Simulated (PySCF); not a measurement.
# C3H7BFP: the cost of one run

Computed with PySCF 2.14.0, with density-fitted response routines of our own, on a single molecule in the gas phase. Atoms count from 0, in the outputs and in this text.

## 1. The starting structure

13 atoms, charge 0, multiplicity 1; geometry from: GFN2-xTB. The atoms were then displaced at random by about 0.01 Å, so the start is not that level's minimum.

Bonds of the start (Å): F0–C1 1.41, C1–C2 1.46, C2–C3 1.17, C3–B4 1.58, B4–P5 1.93, C1–H6 1.10, C1–H7 1.09, B4–H8 1.18, B4–H9 1.19, P5–H10 1.38, P5–H11 1.39, P5–H12 1.37.

## 2. Optimising the geometry at PBE0-D3(BJ)/def2-SVP

Job settings and geometry (Å):

```
{"job": {"xc": "PBE0", "basis": "def2-SVP", "d3": "d3bj", "grid": 1, "shake": 0.01, "kind": "geom"}, "charge": 0, "multiplicity": 1}
F      2.885140    -1.013130    -0.823730
C      1.845830    -0.704220    -1.731040
C      0.628270    -0.274220    -1.048640
C     -0.297570     0.079260    -0.435080
B     -1.609830     0.526600     0.325610
P     -0.951830     0.409630     2.138050
H      2.245660     0.088780    -2.385760
H      1.691610    -1.612650    -2.308920
H     -2.522220    -0.220500     0.263780
H     -1.897100     1.672430     0.163800
H      0.166810     1.141770     2.465130
H     -1.683430     0.703290     3.282350
H     -0.495530    -0.813930     2.541020
```

Command:

```sh
OMP_NUM_THREADS=1 python probes_run.py task.json out
```

The driver reads the jobs from task.json and runs them one after another.

**Question.** How long does this first job take on 1 thread of Arm Neoverse V2, shared host, and how much memory does it need?

About 36 s, with a peak of 0.51 GiB.
